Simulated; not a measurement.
# LaMg3: how the settings move a relaxation

How sensitive is a relaxation of LaMg3 to its settings? A reference run comes first, then one run with altered input.

Method: reference: DFT, r2SCAN, PAW with the program's default frozen-core files, scalar-relativistic.

## 1. The structure to begin with

It takes space group I4/mmm (No. 139, tetragonal). Conventional cell: a = 5.281 Å, b = 5.281 Å, c = 7.491 Å, α = 90.00°, β = 90.00°, γ = 90.00°. Around La (site symmetry 4/mmm) lie 8 Mg at 3.24 Å. Mg (site symmetry 4/mmm) is surrounded by 8 Mg at 3.24 Å. Mg (site symmetry -4m2) has 4 La at 3.24 Å and 4 Mg at 3.24 Å as nearest neighbours.

As a file:

```cif
data_structure
_symmetry_space_group_name_H-M 'I4/mmm'
_symmetry_Int_Tables_number 139
_cell_length_a 5.2809
_cell_length_b 5.2809
_cell_length_c 7.4905
_cell_angle_alpha 90.000
_cell_angle_beta 90.000
_cell_angle_gamma 90.000
_cell_volume 208.89
loop_
_atom_site_label
_atom_site_type_symbol
_atom_site_symmetry_multiplicity
_atom_site_Wyckoff_symbol
_atom_site_fract_x
_atom_site_fract_y
_atom_site_fract_z
_atom_site_occupancy
La1 La 2 a 0.00000 0.00000 0.00000 1
Mg1 Mg 2 b 0.50000 0.50000 0.00000 1
Mg2 Mg 4 d 0.50000 0.00000 0.25000 1
```

## 2. Reference

The input, input.yaml:

```yaml
crystal:
  lattice:
    - [-2.640440075, 2.640440075, 3.74527102]
    - [2.640440075, -2.640440075, 3.74527102]
    - [2.640440075, 2.640440075, -3.74527102]
  atoms:
    - { symbol: La, position: [0.0, 0.0, 0.0] }
    - { symbol: Mg, position: [0.5, 0.5, 0.0] }
    - { symbol: Mg, position: [0.25, 0.75, 0.5] }
    - { symbol: Mg, position: [0.75, 0.25, 0.5] }
kpoints:
  mp_grid: { grid: [10, 10, 10] }
scf:
  occupations: { method: fermi_dirac, width: 0.05 }
hamiltonian:
  xc: r2scan
  pseudopotentials: { kind: paw }
output:
  forces: true
  stress: true
relax:
  f_tol: 0.005
  max_steps: 50
  cell: {}
```

On the command line:

```console
> dft run input.yaml --threads 1 --pin off --max-ram 3072MiB --backend cpu --events-out ev --progress --plain --runs-dir out
```

## 3. Changing settings: dispersion d3bj

Changes to input.yaml since step 2:

```diff
@@ -17,2 +17,3 @@
   pseudopotentials: { kind: paw }
+  dispersion: d3bj
 output:
@@ -20,2 +21,6 @@
   stress: true
+  write_density: true
+  write_potential: true
+  elf: true
+  volumetric_format: npy
 relax:
```

Q: Predict the outcome of this session. Wanted: for each run, ending; energy change; pressure; gap; force.

As calculated:

```tsv
run	ending	energy change	pressure (GPa)	gap (eV)	force (eV/Å)	cycles	time
reference	converged	0	0.0	0.00	0.00	16	75 s
1: dispersion d3bj	converged	-153.0 meV/atom (offset of the dispersion model)	0.0	0.00	0.00	21	98 s
```

Times don't compare one to one where runs were asked for different outputs or read a saved state (see the inputs); cycles may leave out searches for a lower state.

What this shows: The energy moves by -153.0 meV/atom, nearly all of it the dispersion term itself (-155.0 meV/atom); that offset belongs to the model and is no gain or loss of stability; the final volume goes from 105.46 to 102.88 Å³. The damping parameters are borrowed, as the log notes.

Cost: of two timed runs behind this (inputs of 4 atoms), the shorter took 75 s of wall time and the longer 98 s, on one thread of Intel Xeon Platinum 8259CL (Skylake/Cascade Lake). The hosts were shared, so the times are rough. The program was a development build.
